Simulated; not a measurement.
**AlH₃O + H₂ + H₂O: a complex and its separated parts**

Aim: how far the complex at one end of a reaction step lies below its separated, relaxed parts, level by level.

Computed with an electronic-structure code, Gaussian basis. Level: PBE0-D4/def2-TZVP structures, single points in def2-TZVPP, no counterpoise correction.

Levels: SPW92, PBE-D4, BLYP-D4, r2SCAN-D4, B97M-V, PBE0-D4, B3LYP-D4, r2SCAN0-D4, BHLYP-D4, CAM-B3LYP-D4, wB97X-V, wB97M-V, B2PLYP, PBE-QIDH, RPA on PBE, Hartree-Fock, MP2, CCSD, CCSD(T).

Correlated methods freeze the cores. B3LYP uses VWN-RPA correlation. B2PLYP carries no dispersion term here.

26 further runs of the same task are left out: 26 set aside as unsound or not needed.

**1. The starting structure**

The complex: 10 atoms, charge 0, spin multiplicity 1.

Atoms are counted from 1 here; the program's logs count them from 0.

Bond lengths: Al1–H3 1.585 Å, Al1–H4 1.576 Å, Al1–O6 1.724 Å, H2–H7 0.765 Å, H5–O8 0.973 Å, O6–H9 0.956 Å, O8–H10 0.960 Å. Angles: H3–Al1–H4 124.6°, H3–Al1–O6 117.9°, H4–Al1–O6 115.3°, Al1–O6–H9 121.3°, H5–O8–H10 105.7°.

Geometry (Å):

```
Al   -0.9148    0.6461   -0.5931
H    -0.7716   -1.4975   -0.7437
H    -1.5313    0.4849   -2.0445
H    -1.7602    0.7333    0.7347
H     1.2971   -0.0269    0.8598
O     0.7176    1.1863   -0.4641
H    -0.3534   -1.4324   -0.1070
O     1.1324   -0.8503    1.3505
H     1.2541    1.3372   -1.2414
H     0.9302   -0.5805    2.2488
```

Its parts: AlH₃O holds atoms 1, 3, 4, 6, 9; H₂ holds atoms 2, 7; H₂O holds atoms 5, 8, 10. Each part counts its atoms afresh in its own runs.

**2. Relaxing AlH₃O alone**

Contents of relax-a/in.yaml:

```yaml
crystal:
  periodic: [false, false, false]
  atoms:
    - {symbol: Al, position_ang: [-0.914769, 0.646057, -0.593107]}
    - {symbol: H, position_ang: [-1.531285, 0.484850, -2.044457]}
    - {symbol: H, position_ang: [-1.760160, 0.733254, 0.734670]}
    - {symbol: O, position_ang: [0.717574, 1.186264, -0.464063]}
    - {symbol: H, position_ang: [1.254087, 1.337204, -1.241362]}
basis:
  gaussian: {orbitals: def2-TZVP}
hamiltonian: {xc: pbe0, dispersion: d4}
relax: {f_tol: 0.005, max_steps: 200}
```

The command line of these runs was not kept.

Further steps of the session: Relaxing H₂ alone; Relaxing H₂O alone; wB97M-V/def2-TZVPP; CCSD(T)/def2-TZVPP; CCSD(T)/def2-QZVPP; Vibrations of AlH₃O; Vibrations of H₂; Vibrations of H₂O.

Before running it: what results should come out? Wanted: complex less parts, CCSD(T)/def2-TZVPP; with zero-point energy; largest T1 diagnostic.

The runs gave:

| quantity | value |
| --- | --- |
| complex less parts, CCSD(T)/def2-TZVPP | -36.7 kJ/mol |
| with zero-point energy | -13.9 kJ/mol |
| largest T1 diagnostic | 0.012 |

**Reading.** At CCSD(T) the complex lies 36.7 kJ/mol below its parts. Among the functionals BLYP-D4 lands nearest to CCSD(T) (-0.4 kJ/mol) and SPW92 farthest (-45.3 kJ/mol). Mean unsigned error by rung: LDA 45.3, GGA 6.2, meta-GGA 6.4, hybrid 6.4, range-separated hybrid 6.1, double hybrid 4.2 kJ/mol. PBE-D4 gives a relative energy 11.9 kJ/mol too low, outside chemical accuracy (1 kcal/mol, 4.2 kJ/mol). No counterpoise was applied, and triple zeta lacks some correlation, so the CCSD(T) reference has a basis error of its own, and close matches with it are partly luck.

Run times: 173 of the runs behind this (inputs of 2 to 10 atoms) needed 0.1 s to 3.4 min of wall time each (median 0.86 s), on 2 threads (processor not recorded). For example: PBE-D4/def2-TZVPP (9 runs, 2 to 10 atoms), 0.1 to 2.1 s each; PBE0-D4/def2-TZVPP (9 runs, 2 to 10 atoms), 0.15 to 2.8 s each; CCSD(T)/def2-TZVPP (9 runs, 2 to 10 atoms), 0.15 to 36 s each; wB97M-V/def2-TZVPP (9 runs, 2 to 10 atoms), 0.2 to 7 s each; CCSD(T)/def2-QZVPP (6 runs, 2 to 5 atoms), 0.3 to 27 s each; PBE0-D4/def2-TZVP (2 runs, 10 atoms), 31 to 45 s each. The times give a sense of scale, and aren't a controlled comparison. The program was a development build.
